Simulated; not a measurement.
# Ge3PdO4: one candidate of a structure search, part 2 of 3

Aim: relax a trial structure of Ge3PdO4 and see where it ends.

DFT PBE, scalar-relativistic, plane waves, PAW. Earlier steps stand in the parts before.

**4. A loose first relaxation**

input.yaml reads:

```yaml
crystal:
  lattice:
    - [4.95575347, 0.0, 0.0]
    - [0.0, 4.95575347, 0.0]
    - [0.0, 0.0, 4.95575347]
  atoms:
    - { symbol: Ge, position: [0.5, 0.0, 0.0] }
    - { symbol: Ge, position: [0.0, 0.5, 0.0] }
    - { symbol: Ge, position: [0.0, 0.0, 0.5] }
    - { symbol: Pd, position: [0.0, 0.0, 0.0] }
    - { symbol: O, position: [0.24259999, 0.24259999, 0.24259999] }
    - { symbol: O, position: [0.24259999, 0.75740001, 0.75740001] }
    - { symbol: O, position: [0.75740001, 0.75740001, 0.24259999] }
    - { symbol: O, position: [0.75740001, 0.24259999, 0.75740001] }
basis:
  ecutwfc: 420
kpoints:
  mp_grid: { grid: [4, 4, 4] }
hamiltonian:
  xc: pbe
scf:
  occupations: { method: gaussian, width: 0.1 }
  lower_state_search: "off"
output:
  forces: true
  stress: true
  eigenvalues: true
relax:
  adjacent_minimum: "off"
  f_tol: 0.04
  max_steps: 70
  cell: { stress_tol: 0.4 }
```

Command:

```sh
$ dft run input.yaml --threads 1 --pin off --max-ram 2048MiB --backend cpu --events-out ev --progress --plain --runs-dir out
```

The log of the run:

```text
Warning: RAYON_NUM_THREADS=1 ignored (pool sized by the plan → 1); use --threads N
Engine: dft, aarch64-unknown-linux-gnu
Pseudopotentials: kind: paw
Pseudopotential: Ge, paw, valence charge 14, recommended cutoff 420 eV (normal), Ge.paw
Pseudopotential: Pd, paw, valence charge 18, recommended cutoff 420 eV (normal), Pd.paw
Pseudopotential: O, paw, valence charge 6, recommended cutoff 420 eV (normal), O.paw
Functional definition: PBE
  parameter kappa = 0.804
  parameter beta = 0.06672455060314922
  exchange = pbe_x(kappa = kappa, mu = beta*pi^2/3)
  correlation = pbe_c(beta = beta)
Crystal: 8 atoms, lattice volume = 121.711 Å³
Basis set: ecut = 420 eV, 2373 PW (Γ), exchange–correlation on 72×72×72 points (8 copies of the dense FFT grid, shifted against one another)
Bands: 51, of which v1, the nominal top of the filled ones, is band 42 counted from 1 (41 counted from 0)
Symmetry: 24 space group operations
Space group: P-43m (ITA 215), of the structure as read, at distance tolerance 5.0e-5 Å
k-points: 10 of 64 (time reversal used)
Non-local potential: Ge, projectors of the file, l = 0: 2, l = 1: 2, l = 2: 3, l = 3: 1
Non-local potential: Pd, projectors of the file, l = 0: 2, l = 1: 2, l = 2: 2, l = 3: 1
Non-local potential: O, projectors of the file, l = 0: 2, l = 1: 2, l = 2: 1
PAW form: soft (Blöchl's): semilocal exchange-correlation on the pseudo side does not see the compensation charge
PAW one-centre angular grid: Ge, 590 points (default); XC on 64 Gauss nodes
PAW one-centre angular grid: Pd, 590 points (default); XC on 64 Gauss nodes
PAW one-centre angular grid: O, 110 points (default); XC on 64 Gauss nodes
Initial density: superposition of atomic densities (neutral atoms: chi_scale 0, normalization atom), corrected by the library's trained network
Initial wavefunctions: pseudopotential atomic-orbital guess
Functional: x = pbe(κ = 0.804, μ = 0.2195149727645171), c = pbe(β = 0.06672455060314922)
SCF iter   1: F=—  HF=-22119.024952 eV  |F-HF|=—  |Δ(HF+E_count)|=         —  Δρ=1.28e-2  dr2=1.38e-1  ethr=1.77e-3  ⟨swp⟩=5.9  Hψ=1778  notcnv=0  defer=2
preconditioner: auto → LDOS  [insulator: Δε(μ)=0.190 eV  Ē_g=17.857 eV  σ=0.100 eV  W_gap=0.67  n_scr=32 (ndim 8)  ℏωp=29.3 eV  f_vac=0.191  D(μ)=2.72/eV (n_scr^D=18)  ε∞_Penn≈3.7  β→1.0]
SCF iter   2: F=—  HF=-22118.997695 eV  |F-HF|=—  |Δ(HF+E_count)|=   2.73e-2  Δρ=4.80e-3  dr2=3.23e-2  ethr=1.64e-4  ⟨swp⟩=2.0  Hψ=859  notcnv=0  defer=30
SCF iter   3: F=—  HF=-22118.995335 eV  |F-HF|=—  |Δ(HF+E_count)|=   2.36e-3  Δρ=2.97e-3  dr2=1.24e-2  ethr=3.84e-5  ⟨swp⟩=2.0  Hψ=905  notcnv=0  defer=30
SCF iter   4: F=—  HF=-22118.993237 eV  |F-HF|=—  |Δ(HF+E_count)|=   2.10e-3  Δρ=7.46e-4  dr2=8.78e-4  ethr=1.47e-5  ⟨swp⟩=2.0  Hψ=577  notcnv=0  defer=30
SCF iter   5: F=—  HF=-22118.993074 eV  |F-HF|=—  |Δ(HF+E_count)|=   1.63e-4  Δρ=2.11e-4  dr2=5.25e-5  ethr=1.05e-6  ⟨swp⟩=2.0  Hψ=836  notcnv=0  defer=30
SCF iter   6: F=—  HF=-22118.993132 eV  |F-HF|=—  |Δ(HF+E_count)|=   5.88e-5  Δρ=2.86e-5  dr2=1.21e-6  ethr=6.25e-8  ⟨swp⟩=2.0  Hψ=888  notcnv=0  defer=30
SCF iter   7: F=-22118.993132 eV  HF=-22118.993132 eV  |F-HF|=3.27e-8  |Δ(HF+E_count)|=   1.25e-7  Δρ=7.55e-6  dr2=5.86e-8  ethr=1.19e-10  ⟨swp⟩=8.6  Hψ=2263  notcnv=0
SCF 1 converged in 7 iterations: F = -22118.993132 eV  dr2 = 5.86e-8
relax step   1: F+E_penalty+E_count = -22118.99313229 eV  Δ(F+E_penalty+E_count) = +0.000e0 eV  max|allowed force component| = 1.917e0 eV/Å  Δτ_max = 0.0000 Å  P = +14.851 GPa  Ω = 121.711 Å³  (7 SCF iters, dr2 threshold 1.00e-7 eV, accepted)
Crystal: 8 atoms, lattice volume = 121.974 Å³
Initial density: handed on by an earlier stage of this run
Initial wavefunctions: those handed on with the density
iter 1 solved again at ethr=5.11e-4 eV; its pass at ethr=3.10e-3 eV (dr2=4.29e-1 eV) is discarded
SCF iter   1: F=—  HF=-22120.241357 eV  |F-HF|=—  |Δ(HF+E_count)|=         —  Δρ=2.23e-2  dr2=4.11e-1  ethr=5.11e-4  ⟨swp⟩=1.1  Hψ=2060  notcnv=0
preconditioner: auto → LDOS  [insulator: Δε(μ)=0.151 eV  Ē_g=17.579 eV  σ=0.100 eV  W_gap=0.62  n_scr=32 (ndim 8)  ℏωp=29.3 eV  f_vac=0.160  D(μ)=3.10/eV (n_scr^D=18)  ε∞_Penn≈3.8  β→1.0]
SCF iter   2: F=—  HF=-22120.194292 eV  |F-HF|=—  |Δ(HF+E_count)|=   4.71e-2  Δρ=1.18e-2  dr2=1.31e-1  ethr=4.90e-4  ⟨swp⟩=2.0  Hψ=830  notcnv=0
SCF iter   3: F=—  HF=-22120.157150 eV  |F-HF|=—  |Δ(HF+E_count)|=   3.71e-2  Δρ=1.52e-3  dr2=1.34e-3  ethr=1.56e-4  ⟨swp⟩=2.0  Hψ=811  notcnv=0  defer=20
SCF iter   4: F=—  HF=-22120.157038 eV  |F-HF|=—  |Δ(HF+E_count)|=   1.13e-4  Δρ=4.97e-4  dr2=3.42e-4  ethr=1.59e-6  ⟨swp⟩=2.0  Hψ=847  notcnv=0  defer=21
SCF iter   5: F=—  HF=-22120.156949 eV  |F-HF|=—  |Δ(HF+E_count)|=   8.91e-5  Δρ=1.33e-4  dr2=1.47e-5  ethr=4.07e-7  ⟨swp⟩=2.0  Hψ=860  notcnv=0  defer=21
SCF iter   6: F=-22120.156947 eV  HF=-22120.156948 eV  |F-HF|=2.70e-7  |Δ(HF+E_count)|=   7.47e-7  Δρ=2.87e-5  dr2=6.00e-7  ethr=9.52e-10  ⟨swp⟩=6.7  Hψ=2376  notcnv=0
SCF 2 converged in 6 iterations: F = -22120.156947 eV  dr2 = 6.00e-7
relax step   2: F+E_penalty+E_count = -22120.15694750 eV  Δ(F+E_penalty+E_count) = -1.164e0 eV  max|allowed force component| = 3.763e-1 eV/Å  Δτ_max = 0.1524 Å  P = +4.383 GPa  Ω = 121.974 Å³  energy of the carried Pulay correction = -6.762e-4 eV  (6 SCF iters, dr2 threshold 8.00e-7 eV, accepted)
Crystal: 8 atoms, lattice volume = 124.938 Å³
Basis set: ecut = 420 eV, 2469 PW (Γ), exchange–correlation on 72×72×72 points (8 copies of the dense FFT grid, shifted against one another)
iter 1 solved again at ethr=2.12e-5 eV; its pass at ethr=3.10e-3 eV (dr2=1.78e-2 eV) is discarded
SCF iter   1: F=—  HF=-22120.229153 eV  |F-HF|=—  |Δ(HF+E_count)|=         —  Δρ=4.09e-3  dr2=1.81e-2  ethr=2.12e-5  ⟨swp⟩=1.1  Hψ=2114  notcnv=0
preconditioner: auto → LDOS  [insulator: Δε(μ)=0.137 eV  Ē_g=17.380 eV  σ=0.100 eV  W_gap=0.59  n_scr=32 (ndim 8)  ℏωp=29.0 eV  f_vac=0.163  D(μ)=3.35/eV (n_scr^D=26)  ε∞_Penn≈3.8  β→1.0]
SCF iter   2: F=—  HF=-22120.227230 eV  |F-HF|=—  |Δ(HF+E_count)|=   1.92e-3  Δρ=2.18e-3  dr2=5.46e-3  ethr=2.12e-5  ⟨swp⟩=2.0  Hψ=742  notcnv=0
SCF iter   3: F=—  HF=-22120.225944 eV  |F-HF|=—  |Δ(HF+E_count)|=   1.29e-3  Δρ=3.54e-4  dr2=1.28e-4  ethr=6.49e-6  ⟨swp⟩=2.0  Hψ=890  notcnv=0
SCF iter   4: F=—  HF=-22120.226180 eV  |F-HF|=—  |Δ(HF+E_count)|=   2.36e-4  Δρ=9.36e-5  dr2=1.02e-5  ethr=1.52e-7  ⟨swp⟩=2.0  Hψ=882  notcnv=0
SCF iter   5: F=-22120.226178 eV  HF=-22120.226178 eV  |F-HF|=1.47e-8  |Δ(HF+E_count)|=   2.14e-6  Δρ=1.78e-5  dr2=2.80e-7  ethr=9.52e-10  ⟨swp⟩=3.7  Hψ=2215  notcnv=0
SCF 3 converged in 5 iterations: F = -22120.226178 eV  dr2 = 2.80e-7
relax step   3: F+E_penalty+E_count = -22120.22617801 eV  Δ(F+E_penalty+E_count) = -6.923e-2 eV  max|allowed force component| = 8.792e-2 eV/Å  Δτ_max = 0.0200 Å  P = +0.569 GPa  Ω = 124.938 Å³  energy of the carried Pulay correction = -8.184e-3 eV  (5 SCF iters, dr2 threshold 8.00e-7 eV, accepted)
Crystal: 8 atoms, lattice volume = 124.934 Å³
iter 1 solved again at ethr=2.05e-6 eV; its pass at ethr=3.10e-3 eV (dr2=1.72e-3 eV) is discarded
SCF iter   1: F=—  HF=-22120.230122 eV  |F-HF|=—  |Δ(HF+E_count)|=         —  Δρ=1.43e-3  dr2=1.70e-3  ethr=2.05e-6  ⟨swp⟩=2.0  Hψ=1716  notcnv=0
preconditioner: auto → LDOS  [insulator: Δε(μ)=0.134 eV  Ē_g=17.368 eV  σ=0.100 eV  W_gap=0.58  n_scr=32 (ndim 8)  ℏωp=29.0 eV  f_vac=0.157  D(μ)=3.41/eV (n_scr^D=26)  ε∞_Penn≈3.8  β→1.0]
SCF iter   2: F=—  HF=-22120.229930 eV  |F-HF|=—  |Δ(HF+E_count)|=   1.93e-4  Δρ=8.08e-4  dr2=5.78e-4  ethr=2.02e-6  ⟨swp⟩=2.0  Hψ=742  notcnv=0
SCF iter   3: F=—  HF=-22120.230028 eV  |F-HF|=—  |Δ(HF+E_count)|=   9.85e-5  Δρ=1.01e-4  dr2=5.84e-6  ethr=6.88e-7  ⟨swp⟩=2.0  Hψ=730  notcnv=0
SCF iter   4: F=—  HF=-22120.230028 eV  |F-HF|=—  |Δ(HF+E_count)|=   5.54e-7  Δρ=3.82e-5  dr2=2.10e-6  ethr=9.52e-10  ⟨swp⟩=6.3  Hψ=2163  notcnv=0
SCF iter   5: F=-22120.230026 eV  HF=-22120.230026 eV  |F-HF|=9.36e-8  |Δ(HF+E_count)|=   1.34e-6  Δρ=9.88e-6  dr2=1.15e-7  ethr=9.52e-10  ⟨swp⟩=5.0  Hψ=1928  notcnv=0
SCF 4 converged in 5 iterations: F = -22120.230026 eV  dr2 = 1.15e-7
relax step   4: F+E_penalty+E_count = -22120.23002616 eV  Δ(F+E_penalty+E_count) = -3.848e-3 eV  max|allowed force component| = 8.143e-3 eV/Å  Δτ_max = 0.0115 Å  P = +0.022 GPa  Ω = 124.934 Å³  energy of the carried Pulay correction = -8.174e-3 eV  (5 SCF iters, dr2 threshold 8.00e-7 eV, accepted)
Initial wavefunctions: pseudopotential atomic-orbital guess (no wavefunctions were taken with the density)
iter 1 solved again at ethr=2.33e-7 eV; its pass at ethr=3.10e-3 eV (dr2=1.96e-4 eV) is discarded
SCF iter   1: F=—  HF=-22120.215036 eV  |F-HF|=—  |Δ(HF+E_count)|=         —  Δρ=9.18e-4  dr2=4.80e-5  ethr=2.33e-7  ⟨swp⟩=3.3  Hψ=3102  notcnv=0
preconditioner: auto → LDOS  [insulator: Δε(μ)=0.133 eV  Ē_g=17.369 eV  σ=0.100 eV  W_gap=0.58  n_scr=32 (ndim 8)  ℏωp=29.0 eV  f_vac=0.157  D(μ)=3.42/eV (n_scr^D=26)  ε∞_Penn≈3.8  β→1.0]
SCF iter   2: F=—  HF=-22120.239075 eV  |F-HF|=—  |Δ(HF+E_count)|=   2.40e-2  Δρ=1.71e-4  dr2=3.20e-5  ethr=5.72e-8  ⟨swp⟩=2.7  Hψ=778  notcnv=0
SCF iter   3: F=—  HF=-22120.239021 eV  |F-HF|=—  |Δ(HF+E_count)|=   5.35e-5  Δρ=5.78e-5  dr2=2.42e-6  ethr=3.81e-8  ⟨swp⟩=2.0  Hψ=673  notcnv=0
SCF iter   4: F=—  HF=-22120.239063 eV  |F-HF|=—  |Δ(HF+E_count)|=   4.16e-5  Δρ=2.33e-5  dr2=5.53e-7  ethr=2.89e-9  ⟨swp⟩=2.0  Hψ=867  notcnv=0
SCF iter   5: F=—  HF=-22120.239063 eV  |F-HF|=—  |Δ(HF+E_count)|=   2.99e-7  Δρ=4.07e-6  dr2=1.98e-8  ethr=6.59e-10  ⟨swp⟩=2.0  Hψ=929  notcnv=0
SCF iter   6: F=-22120.239063 eV  HF=-22120.239063 eV  |F-HF|=7.28e-10  |Δ(HF+E_count)|=   6.62e-9  Δρ=1.16e-6  dr2=1.00e-9  ethr=6.10e-12  ⟨swp⟩=4.5  Hψ=1629  notcnv=0
SCF 5 converged in 6 iterations: F = -22120.239063 eV  dr2 = 1.00e-9
relax step   5: F+E_penalty+E_count = -22120.23906328 eV  Δ(F+E_penalty+E_count) = -9.037e-3 eV  max|allowed force component| = 8.091e-3 eV/Å  Δτ_max = 0.0000 Å  P = +0.133 GPa  Ω = 124.934 Å³  stress off target by 1.33e-1 GPa  SCF on the basis re-selected at this cell (its energy is not comparable with the rows above)  (6 SCF iters)
basis re-selected at this cell: Δ(F+E_penalty+E_count) = -9.037e-3 eV, ΔP = +0.111 GPa vs the last step (what re-selecting the basis moved, of the pressure what is left beyond the Pulay correction that the steps carried, after the strain that the cell walked since its last selection, with what the two solves' SCF thresholds leave and, on support functions, any second-order correction that the steps lacked; it is no measure of the basis error at this ecutwfc). This SCF's stress stands 1.33e-1 GPa from its target on what of the cell is left free (relax.cell.stress_tol is 4.00e-1 GPa) and its largest allowed force component is 8.09e-3 eV/Å (relax.f_tol is 4.00e-2 eV/Å): within both
SCF converged after 6 iterations
Free energy (F): -22120.239063 eV
Harris-Foulkes:  -22120.239063 eV  (|F-HF|=7.28e-10)
Internal energy: -22120.221981 eV  (E = F + TS)
E sigma→0 (E₀):  -22120.230522 eV
Entropy (-TS):   -0.017082 eV (-2.135 meV/atom)
Fermi energy:    7.831119 eV
--- Per-component energies (eV) ---
  E_band       = -871.334950
  E_kinetic    = 1532.698673
  E_local      = -12667.209977  (includes V_loc(G=0)·N_el)
  E_nonlocal   = 1658.280913
  E_hartree    = 5385.764583
  E_xc         = -685.985763
  E_vxc        = -775.576063  (∫ρ·V_xc dr)
  E_paw        = -10430.475101  (= ΣΔE_a)
  E_vpaw       = -1391.069250  (= ΣTr[D̂ρ^β])
  E_aug_tail   = 0.010514  (compensation charges beyond the density's cutoff)
  E_ewald      = -6913.305822
  E_smearing   = -0.017082  (= −TS)
  E_closure    = 0.000000  (closes the sum)
  Σ components = -22120.239063   (vs F -22120.239063, Δ=0.00e0)
--- Forces (eV/Å), atoms counted from 1 ---
  atom   1  Ge    -0.00000000    -0.00000000     0.00000000
  atom   2  Ge    -0.00000000    -0.00000000     0.00000000
  atom   3  Ge    -0.00000000    -0.00000000     0.00000000
  atom   4  Pd    -0.00000000    -0.00000000     0.00000000
  atom   5  O      0.00809146     0.00809146     0.00809146
  atom   6  O      0.00809146    -0.00809146    -0.00809146
  atom   7  O     -0.00809146    -0.00809146     0.00809146
  atom   8  O     -0.00809146     0.00809146    -0.00809146
  max |Σ_I F_I| component: 1.08e-16 eV/Å
--- Stress (GPa, compression-positive) ---
        0.132999      -0.000000       0.000000
       -0.000000       0.132999      -0.000000
        0.000000      -0.000000       0.132999
  P = ⅓ Tr σ = 0.1330 GPa (1.330 kbar)
--- Band table (eV; the first three rows and the last of 10) ---
  k-point 0: bands = ["-77.0916", "-42.8907", "-42.8907", "-42.8907", "-17.2731", "-17.2731", "-17.2731", "-17.2543", "-17.2424", "-17.2424", "-17.2378", "-17.2378", "-17.2361", "-17.2361", "-17.2361", "-17.2228", "-17.2112", "-17.2112", "-17.2112", "-10.8738", "-10.0102", "-10.0102", "-10.0102", "-1.3912", "-1.3912", "0.0451", "3.3434", "3.3434", "3.3434", "3.3530", "3.3530", "3.3530", "3.8277", "3.8277", "3.8277", "5.1203", "5.1582", "5.1582", "5.8993", "5.8993", "5.8993", "8.5206", "8.5206", "9.4580", "9.4580", "9.4580", "12.1384", "12.1384", "12.1384", "13.4300", "14.0714"]
  k-point 1: bands = ["-77.0916", "-42.8912", "-42.8907", "-42.8907", "-17.2694", "-17.2678", "-17.2678", "-17.2517", "-17.2422", "-17.2406", "-17.2386", "-17.2372", "-17.2359", "-17.2352", "-17.2352", "-17.2246", "-17.2170", "-17.2170", "-17.2111", "-10.7626", "-10.1365", "-10.0081", "-10.0081", "-1.3377", "-1.0825", "-0.0414", "2.8853", "3.0269", "3.0269", "3.0947", "3.1785", "3.4546", "3.4546", "3.9056", "3.9056", "5.1014", "5.2539", "5.8853", "6.0264", "6.0264", "6.1376", "8.0571", "8.6600", "9.8543", "9.8639", "9.8639", "11.6226", "12.1326", "12.1326", "13.5168", "13.5168"]
  k-point 2: bands = ["-77.0916", "-42.8917", "-42.8907", "-42.8907", "-17.2643", "-17.2615", "-17.2615", "-17.2504", "-17.2455", "-17.2422", "-17.2373", "-17.2339", "-17.2329", "-17.2310", "-17.2310", "-17.2276", "-17.2272", "-17.2272", "-17.2111", "-10.5576", "-10.3565", "-10.0060", "-10.0060", "-1.2810", "-0.4998", "-0.3384", "2.1432", "2.8625", "2.8631", "2.8631", "3.0246", "3.4116", "3.4116", "3.9949", "3.9949", "5.0838", "5.3248", "6.1091", "6.1221", "6.1221", "6.9804", "7.3973", "8.7925", "9.9820", "10.4853", "10.4853", "11.3764", "12.0600", "12.0600", "12.8269", "12.8269"]
  k-point 9: bands = ["-77.0915", "-42.8917", "-42.8917", "-42.8917", "-17.2695", "-17.2508", "-17.2508", "-17.2508", "-17.2403", "-17.2403", "-17.2403", "-17.2334", "-17.2334", "-17.2317", "-17.2317", "-17.2317", "-17.2170", "-17.2170", "-17.2170", "-10.2501", "-10.2501", "-10.2501", "-10.1070", "-0.7990", "-0.7990", "-0.7990", "1.5389", "2.3063", "2.3063", "3.1904", "3.1904", "3.1904", "4.2580", "4.2580", "4.2580", "5.6791", "5.6791", "6.0837", "6.0837", "6.0837", "6.8371", "6.8371", "6.8371", "8.8680", "11.5083", "11.5083", "11.5083", "13.0767", "13.0767", "13.0767", "14.7045"]
--- Relaxed structure (4 steps of the walk, 4 accepted, 1 SCFs on fresh bases) ---
  F+E_penalty+E_count = -22120.23906328 eV   max|allowed force component| = 8.091e-3 eV/Å   (the final SCF, on the basis selected at the relaxed cell)
  cell:  # Å, volume = 124.9344 Å³
    - [4.999124661902359, 2.8086478355647186e-35, 3.209883240645393e-35]
    - [2.8086478355647186e-35, 4.999124661902359, -6.7407548053553255e-34]
    - [3.209883240645393e-35, -6.7407548053553255e-34, 4.999124661902359]
  atoms:
    - { symbol: Ge, position: [0.5, -1.0063716897187217e-18, 8.751058171467172e-20] }
    - { symbol: Ge, position: [6.563293628600357e-19, 0.5, 8.751058171467169e-20] }
    - { symbol: Ge, position: [6.563293628600355e-19, -1.0063716897187217e-18, 0.5] }
    - { symbol: Pd, position: [6.563293628600365e-19, -1.0063716897187219e-18, 8.751058171467142e-20] }
    - { symbol: O, position: [0.26402806909081605, 0.26402806909081605, 0.26402806909081605] }
    - { symbol: O, position: [0.26402806909081605, 0.7359719309091839, 0.7359719309091839] }
    - { symbol: O, position: [0.7359719309091839, 0.7359719309091839, 0.26402806909081605] }
    - { symbol: O, position: [0.7359719309091839, 0.26402806909081605, 0.7359719309091839] }
```

Run time: 28 s. Hardware: 1 thread of Arm Neoverse V2, shared host; peak memory 0.37 GiB.

The steps of the relaxation:

```
step  E - E(step 1) (eV/cell)  largest force component (eV/Å)  pressure (GPa)  volume (Å³)
   1                   0.0000                          1.9172           14.85       121.71
   2                  -1.1638                          0.3763            4.38       121.97
   3                  -1.2330                          0.0879            0.57       124.94
   4                  -1.2369                          0.0081            0.02       124.93
   5                  -1.2459                          0.0081            0.13       124.93
```

Step 1 is the start. Step 5 repeats the geometry before it on a plane-wave basis chosen anew for that cell, so its energy need not be comparable with the rows above.

|  | before | after | change |
| --- | --- | --- | --- |
| a (Å) | 4.956 | 4.999 | +0.9 % |
| b (Å) | 4.956 | 4.999 | +0.9 % |
| c (Å) | 4.956 | 4.999 | +0.9 % |
| volume (Å³/atom) | 15.21 | 15.62 | +2.6 % |
| shortest distance (Å) | 2.082 | 2.208 | +6.0 % |
| space group (0.01 Å) | P-43m | P-43m | same |

The run keeps the 24 symmetry operations of the start, so it could not have lowered the symmetry.

**5. Spin check on a coarse mesh**

input.yaml reads:

```yaml
crystal:
  lattice:
    - [4.9991246619, 0.0, 0.0]
    - [0.0, 4.9991246619, 0.0]
    - [0.0, 0.0, 4.9991246619]
  atoms:
    - { symbol: Ge, position: [0.5, 0.0, 0.0] }
    - { symbol: Ge, position: [0.0, 0.5, 0.0] }
    - { symbol: Ge, position: [0.0, 0.0, 0.5] }
    - { symbol: Pd, position: [0.0, 0.0, 0.0], spin: 1.0 }
    - { symbol: O, position: [0.2640280691, 0.2640280691, 0.2640280691] }
    - { symbol: O, position: [0.2640280691, 0.7359719309, 0.7359719309] }
    - { symbol: O, position: [0.7359719309, 0.7359719309, 0.2640280691] }
    - { symbol: O, position: [0.7359719309, 0.2640280691, 0.7359719309] }
basis:
  ecutwfc: 420
kpoints:
  mp_grid: { grid: [4, 4, 4] }
hamiltonian:
  xc: pbe
scf:
  occupations: { method: gaussian, width: 0.1 }
  lower_state_search: "off"
output:
  forces: true
  stress: true
  eigenvalues: true
  populations: true
magnetization:
  spin_polarized: true
```

Command:

```sh
$ dft run input.yaml --threads 1 --pin off --max-ram 2048MiB --backend cpu --events-out ev --progress --plain --runs-dir out
```

The log of the run, shortened:

```text
[...]
SCF converged after 18 iterations
Magnetization: 0.0000 μB (42.0000 up, 42.0000 down)
Absolute magnetization: 0.0000 μB (∫|ρ↑−ρ↓|, with the PAW one-centre terms)
Spin contamination: 0.0000 ħ² per cell (⟨S²⟩ above its minimum at these occupations)
[...]
Free energy (F): -22120.239063 eV
[...]
E sigma→0 (E₀):  -22120.230522 eV
Entropy (-TS):   -0.017082 eV (-2.135 meV/atom)
Fermi energy:    7.831110 eV
[...]
  P = ⅓ Tr σ = 0.1330 GPa (1.330 kbar)
--- Band table (eV; the first three rows and the last of 20) ---
[...]
--- Löwdin populations: 8 sites ---
  site symbol       q [e]    m [muB]
     0     Ge     13.3277     0.0000
     1     Ge     13.3277     0.0000
     2     Ge     13.3277     0.0000
     3     Pd     17.1842     0.0000
     4      O      6.6175     0.0000
     5      O      6.6175     0.0000
     6      O      6.6175     0.0000
     7      O      6.6175     0.0000
  spilling = 0.004317 (of n_electrons = 84.000000)
```

Wall time 20 s (1 thread of Arm Neoverse V2, shared host); peak memory 0.39 GiB.

Per atom:

```
atom  Löwdin electrons
 Ge1             13.33
 Ge2             13.33
 Ge3             13.33
 Pd4             17.18
  O5              6.62
  O6              6.62
  O7              6.62
  O8              6.62
```

The Löwdin counts miss 0.36 of the 84 electrons, which the atomic orbitals do not span, so they are no charges.

The same cell is solved with trial moments on Pd. The largest site moment that stays is 0.00 μB and the cell's total 0.00 μB. The workflow keeps spin only above 0.25 μB on a site, so the next run goes without spin.

(Part 2 of 3 ends here.)
